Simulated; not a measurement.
# CH6ClFSi2: molecular dynamics

Purpose: to follow the molecule's vibrations and see whether its bonds hold. The start is relaxed first. Runs: 250 steps of 0.5 fs at constant energy, with velocities drawn for 400 K; 250 steps of 0.5 fs under a Nosé-Hoover thermostat at 1000 K. SMILES of the start: F[SiH](Cl)C[SiH3].

All numbers below are computed with an electronic-structure code (RHF/STO-3G).

## (1) The system as given

Bond lengths: F1–Si2 1.565 Å, Si2–Cl3 2.030 Å, Si2–C4 1.802 Å, C4–Si5 1.854 Å, Si2–H6 1.501 Å, C4–H7 1.136 Å, C4–H8 1.072 Å, Si5–H9 1.529 Å, Si5–H10 1.485 Å, Si5–H11 1.454 Å. Angles (14 of 18 angles, heavy atoms first): F1–Si2–Cl3 106.3°, F1–Si2–C4 113.4°, Cl3–Si2–C4 107.8°, Si2–C4–Si5 106.6°, F1–Si2–H6 109.9°, Cl3–Si2–H6 107.5°, C4–Si2–H6 111.5°, Si2–C4–H7 109.6°, Si2–C4–H8 114.7°, Si5–C4–H7 107.7°, Si5–C4–H8 110.7°, C4–Si5–H9 112.4°, C4–Si5–H10 108.5°, C4–Si5–H11 110.9°.

Structure file:

```xyz
11

F    -0.3135    0.0384    2.2901
Si    0.7256   -0.3604    1.1902
Cl    1.6253   -2.0584    1.8454
C    -0.0252   -0.7163   -0.4083
Si   -0.7306    0.8827   -1.0284
H     1.7840    0.6978    1.0783
H    -0.8871   -1.4440   -0.2706
H     0.6413   -1.1425   -1.1313
H    -1.7376    1.4917   -0.0527
H     0.3785    1.8584   -1.1843
H    -1.3953    0.6955   -2.3078
```

## (2) Relaxing the start

The input, input.yaml:

```yaml
crystal:
  periodic: [false, false, false]
  atoms:
    - { symbol: F, position_ang: [-0.3135, 0.0384, 2.2901] }
    - { symbol: Si, position_ang: [0.7256, -0.3604, 1.1902] }
    - { symbol: Cl, position_ang: [1.6253, -2.0584, 1.8454] }
    - { symbol: C, position_ang: [-0.0252, -0.7163, -0.4083] }
    - { symbol: Si, position_ang: [-0.7306, 0.8827, -1.0284] }
    - { symbol: H, position_ang: [1.784, 0.6978, 1.0783] }
    - { symbol: H, position_ang: [-0.8871, -1.444, -0.2706] }
    - { symbol: H, position_ang: [0.6413, -1.1425, -1.1313] }
    - { symbol: H, position_ang: [-1.7376, 1.4917, -0.0527] }
    - { symbol: H, position_ang: [0.3785, 1.8584, -1.1843] }
    - { symbol: H, position_ang: [-1.3953, 0.6955, -2.3078] }
basis:
  gaussian: { orbitals: STO-3G }
hamiltonian:
  xc: hf
relax:
  f_tol: 0.02
  max_steps: 40
scf:
  lower_state_search: "off"
```

Launch:

```console
$ dft run input.yaml --threads 1 --pin off --max-ram 2048MiB --backend cpu --events-out ev --progress --plain --runs-dir out
```

Output, cut to the lines that bear on the results:

```text
Warning: RAYON_NUM_THREADS=1 ignored (pool sized by the plan → 1); use --threads N
[...]
Functional definition: HF
[...]
580 factors; integrals over basis functions are off by at most 1.1e-5 eV
[...]
mean field -31696.27376988 eV, -1164.8165765371 hartree, gradient 1.3e-6 eV, S^2 0.000000; 0 other end points of the search recorded, 0 dependent functions left out
[...]
reference -31696.27376988 eV, -1164.8165765371 hartree; 33, 33 occupied and 10, 10 virtual orbitals, 580 factors
relax step   1: F+E_penalty+E_count = -31696.27376988 eV  Δ(F+E_penalty+E_count) = +0.000e0 eV  max|allowed force component| = 3.277e0 eV/Å  Δτ_max = 0.0000 Å  (24 SCF iters, accepted)
[...]
relax step   4: F+E_penalty+E_count = -31696.90551160 eV  Δ(F+E_penalty+E_count) = -1.087e-2 eV  max|allowed force component| = 1.469e-1 eV/Å  Δτ_max = 0.0309 Å  (17 SCF iters, accepted)
[...]
relax step   7: F+E_penalty+E_count = -31696.91102791 eV  Δ(F+E_penalty+E_count) = -3.599e-4 eV  max|allowed force component| = 1.205e-2 eV/Å  Δτ_max = 0.0195 Å  (18 SCF iters, accepted)
[...]
relax step  10: F+E_penalty+E_count = -31696.91197534 eV  Δ(F+E_penalty+E_count) = -3.416e-4 eV  max|allowed force component| = 5.854e-2 eV/Å  Δτ_max = 0.0573 Å  (17 SCF iters, accepted)
[...]
relax step  11: F+E_penalty+E_count = -31696.91210219 eV  Δ(F+E_penalty+E_count) = -1.268e-4 eV  max|allowed force component| = 2.990e-2 eV/Å  Δτ_max = 0.0048 Å  (19 SCF iters, accepted)
[...]
relax step  12: F+E_penalty+E_count = -31696.91220257 eV  Δ(F+E_penalty+E_count) = -1.004e-4 eV  max|allowed force component| = 6.254e-3 eV/Å  Δτ_max = 0.0158 Å  (18 SCF iters, accepted)
Total energy: -31696.91220257 eV, -1164.8400385058 hartree
Atom 0 at    -0.209433     0.123403     2.377566 Å, force     0.001192    -0.000243    -0.003688 eV/Å
Atom 1 at     0.813354    -0.390701     1.247556 Å, force    -0.002883    -0.002520    -0.001340 eV/Å
Atom 2 at     1.542240    -2.239999     1.902447 Å, force    -0.001374     0.003155    -0.001109 eV/Å
Atom 3 at    -0.036815    -0.602906    -0.380096 Å, force    -0.004942     0.002719     0.004634 eV/Å
Atom 4 at    -0.818060     0.932573    -1.099228 Å, force     0.001900    -0.000539     0.000960 eV/Å
Atom 5 at     1.932552     0.487480     1.185045 Å, force     0.001690     0.000557    -0.000561 eV/Å
Atom 6 at    -0.795436    -1.366828    -0.278278 Å, force    -0.000313     0.000649     0.000129 eV/Å
Atom 7 at     0.685191    -0.989293    -1.086228 Å, force     0.006254    -0.002848    -0.001823 eV/Å
Atom 8 at    -1.820805     1.423769    -0.218257 Å, force    -0.001468    -0.000013     0.001596 eV/Å
Atom 9 at     0.174551     1.937338    -1.270247 Å, force     0.000276    -0.000456     0.001564 eV/Å
Atom 10 at    -1.401938     0.628066    -2.359681 Å, force    -0.000331    -0.000462    -0.000362 eV/Å
Dipole moment:    -0.162076     0.491853    -0.466810 e Å
Checks for a lower state left out: stability, starts, cluster_reference, orbital_swaps, neighbouring_geometries, increment
```

It took 16 s on 1 thread of Arm Neoverse V1, shared host; peak memory 0.13 GiB.

Step by step:

```csv
step,energy from step 1 (eV),largest force component (eV/Å)
1,0.0000,3.2767
2,-0.5399,0.8994
3,-0.6209,0.4598
4,-0.6317,0.1469
5,-0.6358,0.0820
6,-0.6369,0.0648
7,-0.6373,0.0120
8,-0.6375,0.0293
9,-0.6379,0.0514
10,-0.6382,0.0585
11,-0.6383,0.0299
12,-0.6384,0.0063
```

Step 1 is the start.

After: Bond lengths: F1–Si2 1.609 Å, Si2–Cl3 2.093 Å, Si2–C4 1.849 Å, C4–Si5 1.867 Å, Si2–H6 1.424 Å, C4–H7 1.081 Å, C4–H8 1.081 Å, Si5–H9 1.422 Å, Si5–H10 1.423 Å, Si5–H11 1.422 Å. Angles (14 of 18 angles, heavy atoms first): F1–Si2–Cl3 106.5°, F1–Si2–C4 111.3°, Cl3–Si2–C4 109.5°, Si2–C4–Si5 115.9°, F1–Si2–H6 109.5°, Cl3–Si2–H6 106.6°, C4–Si2–H6 113.2°, Si2–C4–H7 108.7°, Si2–C4–H8 108.0°, Si5–C4–H7 108.9°, Si5–C4–H8 108.8°, C4–Si5–H9 109.9°, C4–Si5–H10 109.6°, C4–Si5–H11 109.7°.

## (3) Run 1

250 steps of 0.5 fs at constant energy, with velocities drawn for 400 K, from the relaxed start.

The input, input.yaml:

```yaml
crystal:
  periodic: [false, false, false]
  atoms:
    - { symbol: F, position_ang: [-0.209433, 0.123403, 2.377566] }
    - { symbol: Si, position_ang: [0.813354, -0.390701, 1.247556] }
    - { symbol: Cl, position_ang: [1.54224, -2.239999, 1.902447] }
    - { symbol: C, position_ang: [-0.036815, -0.602906, -0.380096] }
    - { symbol: Si, position_ang: [-0.81806, 0.932573, -1.099228] }
    - { symbol: H, position_ang: [1.932552, 0.48748, 1.185045] }
    - { symbol: H, position_ang: [-0.795436, -1.366828, -0.278278] }
    - { symbol: H, position_ang: [0.685191, -0.989293, -1.086228] }
    - { symbol: H, position_ang: [-1.820805, 1.423769, -0.218257] }
    - { symbol: H, position_ang: [0.174551, 1.937338, -1.270247] }
    - { symbol: H, position_ang: [-1.401938, 0.628066, -2.359681] }
basis:
  gaussian: { orbitals: STO-3G }
hamiltonian:
  xc: hf
md:
  timestep: 0.5
  n_steps: 250
  ensemble: nve
  temperature: 400.0
  initial_velocities: maxwell_boltzmann
  seed: 281854
scf:
  lower_state_search: "off"
```

Launch:

```console
$ dft run input.yaml --threads 1 --pin off --max-ram 2048MiB --backend cpu --events-out ev --progress --plain --runs-dir out
```

Output, cut to the lines that bear on the results:

```text
Warning: RAYON_NUM_THREADS=1 ignored (pool sized by the plan → 1); use --threads N
[...]
Functional definition: HF
[...]
581 factors; integrals over basis functions are off by at most 1.2e-5 eV
[...]
mean field -31696.91219809 eV, -1164.8400383411 hartree, gradient 1.3e-6 eV, S^2 0.000000; 0 other end points of the search recorded, 0 dependent functions left out
[...]
reference -31696.91219809 eV, -1164.8400383411 hartree; 33, 33 occupied and 10, 10 virtual orbitals, 581 factors
md step     0: t =     0.00 fs  T =   400.0 K  F+E_penalty+E_count = -31696.91219809 eV  E_kin = 0.465336 eV  conserved = -31696.44686210 eV  (24 SCF iters)
[...]
md step    18: t =     9.00 fs  T =   146.6 K  F+E_penalty+E_count = -31696.61646936 eV  E_kin = 0.170577 eV  conserved = -31696.44589255 eV  (19 SCF iters)
[...]
md step    36: t =    18.00 fs  T =   262.9 K  F+E_penalty+E_count = -31696.75230008 eV  E_kin = 0.305828 eV  conserved = -31696.44647173 eV  (19 SCF iters)
[...]
md step    54: t =    27.00 fs  T =   216.5 K  F+E_penalty+E_count = -31696.69812500 eV  E_kin = 0.251806 eV  conserved = -31696.44631935 eV  (18 SCF iters)
[...]
md step    72: t =    36.00 fs  T =   194.9 K  F+E_penalty+E_count = -31696.67292604 eV  E_kin = 0.226761 eV  conserved = -31696.44616470 eV  (19 SCF iters)
md step    73: t =    36.50 fs  T =   184.8 K  F+E_penalty+E_count = -31696.66089493 eV  E_kin = 0.214989 eV  conserved = -31696.44590561 eV  (19 SCF iters)
```

## (4) The output, continued: dynamics from the start

Output, continued, cut to the lines that bear on the results:

```text
md step    74: t =    37.00 fs  T =   175.2 K  F+E_penalty+E_count = -31696.64943255 eV  E_kin = 0.203771 eV  conserved = -31696.44566178 eV  (19 SCF iters)
[...]
md step    98: t =    49.00 fs  T =   250.0 K  F+E_penalty+E_count = -31696.73675882 eV  E_kin = 0.290836 eV  conserved = -31696.44592281 eV  (19 SCF iters)
[...]
md step   122: t =    61.00 fs  T =   120.7 K  F+E_penalty+E_count = -31696.58596258 eV  E_kin = 0.140456 eV  conserved = -31696.44550691 eV  (19 SCF iters)
[...]
md step   146: t =    73.00 fs  T =   252.5 K  F+E_penalty+E_count = -31696.73980754 eV  E_kin = 0.293800 eV  conserved = -31696.44600797 eV  (19 SCF iters)
[...]
md step   170: t =    85.00 fs  T =   197.6 K  F+E_penalty+E_count = -31696.67632489 eV  E_kin = 0.229930 eV  conserved = -31696.44639507 eV  (19 SCF iters)
md step   171: t =    85.50 fs  T =   193.4 K  F+E_penalty+E_count = -31696.67129538 eV  E_kin = 0.225018 eV  conserved = -31696.44627768 eV  (19 SCF iters)
```

## (5) More of the same log: dynamics from the start

The log, continued, cut to the lines that bear on the results:

```text
md step   172: t =    86.00 fs  T =   184.8 K  F+E_penalty+E_count = -31696.66098373 eV  E_kin = 0.214941 eV  conserved = -31696.44604254 eV  (19 SCF iters)
[...]
md step   191: t =    95.50 fs  T =   176.1 K  F+E_penalty+E_count = -31696.65062088 eV  E_kin = 0.204919 eV  conserved = -31696.44570209 eV  (19 SCF iters)
[...]
md step   210: t =   105.00 fs  T =   213.0 K  F+E_penalty+E_count = -31696.69320427 eV  E_kin = 0.247774 eV  conserved = -31696.44543006 eV  (18 SCF iters)
[...]
md step   229: t =   114.50 fs  T =   144.3 K  F+E_penalty+E_count = -31696.61373032 eV  E_kin = 0.167824 eV  conserved = -31696.44590681 eV  (19 SCF iters)
[...]
md step   248: t =   124.00 fs  T =   241.4 K  F+E_penalty+E_count = -31696.72691474 eV  E_kin = 0.280802 eV  conserved = -31696.44611297 eV  (19 SCF iters)
[...]
Atom 2 at     1.402363    -2.250108     1.972653 Å, force     0.208280    -0.838425    -0.022443 eV/Å
Atom 3 at     0.247984    -0.452854    -0.541178 Å, force     0.614329    -0.205208     0.654153 eV/Å
Atom 4 at    -0.949130     0.856033    -0.961523 Å, force    -1.138154     0.973094    -0.309440 eV/Å
Atom 5 at     2.102774     0.379264     1.232228 Å, force    -0.125416    -0.143207    -0.078928 eV/Å
Atom 6 at    -0.210042    -1.398429    -0.771927 Å, force     0.304475    -0.293078    -0.145377 eV/Å
Atom 7 at     1.110143    -0.287301    -1.164920 Å, force     0.037725    -0.540227    -0.359825 eV/Å
Atom 8 at    -2.175789     0.654886    -0.251449 Å, force     0.229364     0.082678    -0.160549 eV/Å
Atom 9 at    -0.426946     2.143075    -0.668438 Å, force     0.067859     0.032674     0.246930 eV/Å
Atom 10 at    -1.180814     0.837411    -2.362612 Å, force    -0.142613    -0.147844    -0.052424 eV/Å
Dipole moment:    -0.090290     0.444192    -0.517920 e Å
Checks for a lower state left out: stability, starts, cluster_reference, orbital_swaps, neighbouring_geometries, increment
```

Run time: 3.6 min. Hardware: 1 thread of Arm Neoverse V1, shared host; peak memory 0.09 GiB.

## (6) Frames and traces

The trajectory, every 13 steps (energies from step 0):

```csv
time (fs),T (K),potential energy change (meV/atom),total energy change (meV/atom)
0.0,400,0.0,0.00
6.5,173,24.2,0.11
13.0,195,21.8,0.08
19.5,221,19.1,0.12
26.0,197,21.6,0.09
32.5,190,22.3,0.10
39.0,177,23.6,0.07
45.5,214,19.7,0.05
52.0,306,10.0,0.07
58.5,180,23.4,0.08
65.0,167,24.7,0.12
71.5,258,15.1,0.07
78.0,166,24.9,0.12
84.5,196,21.6,0.05
91.0,204,20.8,0.07
97.5,205,20.6,0.06
104.0,224,18.8,0.10
110.5,199,21.4,0.08
117.0,139,27.7,0.11
123.5,228,18.3,0.10
125.0,258,15.1,0.02
```

time (fs), T (K) and a bar:
```
      0.0        400 ##############################
      5.5        217 ###########
     11.0        167 #####
     16.5        255 ###############
     21.5        214 ##########
     27.0        216 ###########
     32.5        190 ########
     38.0        168 #####
     43.5        161 #####
     49.0        250 ##############
     54.5        290 ##################
     60.0        118 
     65.0        167 #####
     70.5        253 ##############
     76.0        193 ########
     81.5        178 ######
     87.0        167 #####
     92.5        198 #########
     98.0        207 ##########
    103.5        235 ############
    108.5        235 #############
    114.0        147 ###
    119.5        216 ##########
    125.0        258 ###############
```

Maxima of the velocity power spectrum (cm⁻¹, relative height; resolution about 530 cm⁻¹): 870 (100), 1800 (15), 2940 (19), 3740 (12).

## (7) Snapshots as a file

Extended XYZ, with forces in eV/Å:

```xyz
11
time_fs=15.5 T=230 dE=0.1992
F    -0.204    0.153    2.364    0.489   -0.125   -0.500
Si    0.815   -0.403    1.227   -0.803    0.869    0.049
Cl    1.510   -2.206    1.886    0.466   -1.206    0.550
C    -0.003   -0.649   -0.408    1.418    1.422   -0.313
Si   -0.816    0.903   -1.034    0.820    0.045   -1.338
H     1.958    0.431    1.080   -0.073    0.194    0.196
H    -0.628   -1.502   -0.414   -0.581   -0.876   -0.140
H     0.841   -0.794   -1.094   -0.774   -0.485    0.291
H    -1.865    1.345   -0.216   -0.492    0.173    0.346
H     0.251    1.860   -1.053   -0.430    0.047    0.146
H    -1.240    0.751   -2.408   -0.041   -0.058    0.712
11
time_fs=31.0 T=195 dE=0.2389
F    -0.184    0.177    2.323   -1.083    0.164    0.515
Si    0.795   -0.369    1.204    1.827   -0.586    0.003
Cl    1.501   -2.232    1.898    0.000    0.324    0.002
C     0.061   -0.661   -0.457   -0.742    0.588    0.753
Si   -0.804    0.892   -0.998   -1.520    0.265    0.989
H     1.885    0.567    1.208   -0.068   -0.442   -0.261
H    -0.718   -1.415   -0.343    0.615   -0.054   -0.412
H     0.826   -0.987   -1.149   -0.227   -0.134    0.043
H    -1.971    1.079   -0.143    0.868   -0.232   -0.496
H    -0.017    2.060   -0.817    0.298   -0.055   -0.298
H    -1.299    0.731   -2.296    0.030    0.163   -0.837
11
time_fs=47.0 T=214 dE=0.2178
F    -0.234    0.207    2.297    1.448   -0.537   -1.191
Si    0.862   -0.382    1.198   -1.260   -0.134    0.901
Cl    1.494   -2.247    1.915   -0.039    0.091    0.109
C     0.066   -0.626   -0.453   -0.759   -0.528    0.590
Si   -0.846    0.894   -0.988    0.679    0.197   -1.089
H     2.040    0.397    1.072    0.008    0.330    0.294
H    -0.646   -1.467   -0.399    0.810    0.697   -0.173
H     0.845   -0.877   -1.137    0.312   -0.335   -0.509
H    -1.965    0.892   -0.156   -0.908    0.507    0.242
H    -0.017    2.033   -0.780   -0.134    0.035    0.298
H    -1.161    0.926   -2.392   -0.157   -0.324    0.528
11
time_fs=62.5 T=156 dE=0.2846
F    -0.186    0.196    2.187   -1.777    0.636    1.721
Si    0.888   -0.407    1.235    0.951   -0.065   -1.628
Cl    1.487   -2.258    1.938    0.163   -0.488    0.241
C     0.091   -0.596   -0.435   -0.140    0.409    0.096
Si   -0.903    0.914   -0.987    0.361    0.063   -0.216
H     2.000    0.476    1.346    0.240   -0.207   -0.417
H    -0.468   -1.516   -0.472   -0.409    0.007    0.208
H     0.844   -0.727   -1.190    0.414    0.111   -0.101
H    -2.182    1.208   -0.436    0.073   -0.598    0.381
H    -0.084    2.037   -0.653   -0.062   -0.064   -0.359
H    -1.103    0.787   -2.394    0.186    0.195    0.074
11
time_fs=78.0 T=166 dE=0.2740
F    -0.232    0.218    2.196    1.709   -0.574   -0.616
Si    0.933   -0.419    1.201   -1.077    0.716    1.082
Cl    1.487   -2.292    1.974   -0.224    0.242   -0.135
C     0.120   -0.505   -0.430    1.371   -0.577   -1.755
Si   -0.927    0.927   -0.998   -0.606   -0.439    0.812
H     2.166    0.308    1.109   -0.387    0.128    0.417
H    -0.496   -1.370   -0.482   -0.787   -0.623    0.316
H     0.883   -0.744   -1.190   -0.418    0.644    0.624
H    -2.193    0.773   -0.300    0.711    0.492   -0.539
H    -0.313    2.186   -0.767   -0.022    0.067    0.299
H    -1.094    0.808   -2.389   -0.269   -0.076   -0.505
11
time_fs=94.0 T=177 dE=0.2606
F    -0.157    0.199    2.187   -1.496    0.445    1.166
Si    0.915   -0.396    1.210    1.031   -1.163   -0.987
Cl    1.473   -2.311    2.000   -0.363    0.986   -0.616
C     0.182   -0.493   -0.518    0.197   -0.826   -0.197
Si   -0.957    0.926   -1.005    0.691    0.252   -0.933
H     2.048    0.435    1.378    0.462   -0.022   -0.370
H    -0.448   -1.382   -0.550    0.079    0.239    0.203
H     0.940   -0.716   -1.279   -0.204    0.633    0.630
H    -2.143    0.761   -0.307   -1.033   -0.237    0.583
H    -0.468    2.217   -0.638    0.275   -0.256   -0.154
H    -1.266    0.902   -2.419    0.361   -0.050    0.676
11
time_fs=109.5 T=215 dE=0.2166
F    -0.161    0.199    2.249    1.137   -0.404   -1.033
Si    0.938   -0.419    1.183   -1.087    0.679    0.663
Cl    1.438   -2.276    1.992   -0.005   -0.196   -0.124
C     0.227   -0.504   -0.536   -1.566   -0.189    0.626
Si   -0.978    0.907   -0.991    0.439   -0.837    1.064
H     2.159    0.325    1.149   -0.238    0.077    0.272
H    -0.173   -1.504   -0.750    0.098    0.797    0.156
H     1.055   -0.363   -1.179    0.896   -0.068   -0.850
H    -2.262    0.851   -0.320    0.774   -0.067   -0.290
H    -0.262    2.077   -0.607   -0.321    0.166   -0.092
H    -1.163    0.894   -2.388   -0.127    0.043   -0.391
11
time_fs=125.0 T=258 dE=0.1660
F    -0.101    0.178    2.243   -1.076    0.605    0.632
Si    0.910   -0.410    1.180    1.020    0.474   -0.404
Cl    1.402   -2.250    1.973    0.208   -0.838   -0.022
C     0.248   -0.453   -0.541    0.614   -0.205    0.654
Si   -0.949    0.856   -0.962   -1.138    0.973   -0.309
H     2.103    0.379    1.232   -0.125   -0.143   -0.079
H    -0.210   -1.398   -0.772    0.304   -0.293   -0.145
H     1.110   -0.287   -1.165    0.038   -0.540   -0.360
H    -2.176    0.655   -0.251    0.229    0.083   -0.161
H    -0.427    2.143   -0.668    0.068    0.033    0.247
H    -1.181    0.837   -2.363   -0.143   -0.148   -0.052
```

On run 1: The temperature starts at 400 K and averages 201 K in the second half, where it ranges from 137 to 258 K. About half is expected from a start at a minimum: kinetic energy passes into potential energy until both shares match. The total energy strays from its start by at most 0.15 meV/atom, 0.7 % of the mean kinetic energy, which is good for a step of 0.5 fs. No bond forms or breaks.

## (8) Run 2

250 steps of 0.5 fs under a Nosé-Hoover thermostat at 1000 K, from the relaxed start.

Edit input.yaml of step 3 so:

```diff
@@ -21,6 +21,7 @@
   n_steps: 250
-  ensemble: nve
-  temperature: 400.0
+  ensemble: nvt_nose_hoover
+  temperature: 1000.0
   initial_velocities: maxwell_boltzmann
-  seed: 281854
+  seed: 518232
+  nose_hoover: { tau: 100.0, chain_length: 1 }
 scf:
```

Launch:

```console
$ dft run input.yaml --threads 1 --pin off --max-ram 2048MiB --backend cpu --events-out ev --progress --plain --runs-dir out
```

Output, cut to the lines that bear on the results:

```text
Warning: RAYON_NUM_THREADS=1 ignored (pool sized by the plan → 1); use --threads N
[...]
Functional definition: HF
[...]
581 factors; integrals over basis functions are off by at most 1.2e-5 eV
[...]
mean field -31696.91219809 eV, -1164.8400383411 hartree, gradient 1.3e-6 eV, S^2 0.000000; 0 other end points of the search recorded, 0 dependent functions left out
[...]
reference -31696.91219809 eV, -1164.8400383411 hartree; 33, 33 occupied and 10, 10 virtual orbitals, 581 factors
md step     0: t =     0.00 fs  T =  1000.0 K  F+E_penalty+E_count = -31696.91219809 eV  E_kin = 1.163340 eV  conserved = -31695.74885810 eV  (24 SCF iters)
[...]
md step    18: t =     9.00 fs  T =   327.7 K  F+E_penalty+E_count = -31696.12620057 eV  E_kin = 0.381267 eV  conserved = -31695.74593544 eV  (19 SCF iters)
[...]
md step    36: t =    18.00 fs  T =   603.9 K  F+E_penalty+E_count = -31696.44123632 eV  E_kin = 0.702499 eV  conserved = -31695.74742963 eV  (18 SCF iters)
[...]
md step    54: t =    27.00 fs  T =   519.6 K  F+E_penalty+E_count = -31696.33480219 eV  E_kin = 0.604460 eV  conserved = -31695.74751897 eV  (19 SCF iters)
[...]
md step    72: t =    36.00 fs  T =   407.9 K  F+E_penalty+E_count = -31696.18850675 eV  E_kin = 0.474477 eV  conserved = -31695.74657757 eV  (19 SCF iters)
md step    73: t =    36.50 fs  T =   389.2 K  F+E_penalty+E_count = -31696.16560207 eV  E_kin = 0.452756 eV  conserved = -31695.74619806 eV  (19 SCF iters)
```

## (9) The log goes on: dynamics from the start

The log, continued, cut to the lines that bear on the results:

```text
md step    74: t =    37.00 fs  T =   379.4 K  F+E_penalty+E_count = -31696.15328167 eV  E_kin = 0.441396 eV  conserved = -31695.74602677 eV  (19 SCF iters)
[...]
md step    98: t =    49.00 fs  T =   539.2 K  F+E_penalty+E_count = -31696.30997669 eV  E_kin = 0.627268 eV  conserved = -31695.74590979 eV  (18 SCF iters)
[...]
md step   122: t =    61.00 fs  T =   348.9 K  F+E_penalty+E_count = -31696.04868601 eV  E_kin = 0.405857 eV  conserved = -31695.74587925 eV  (19 SCF iters)
[...]
md step   146: t =    73.00 fs  T =   457.8 K  F+E_penalty+E_count = -31696.12404511 eV  E_kin = 0.532565 eV  conserved = -31695.74682339 eV  (19 SCF iters)
[...]
md step   170: t =    85.00 fs  T =   660.2 K  F+E_penalty+E_count = -31696.30649332 eV  E_kin = 0.767991 eV  conserved = -31695.74750259 eV  (18 SCF iters)
md step   171: t =    85.50 fs  T =   632.3 K  F+E_penalty+E_count = -31696.27102153 eV  E_kin = 0.735526 eV  conserved = -31695.74753844 eV  (18 SCF iters)
```

[end of part 1 of 2]
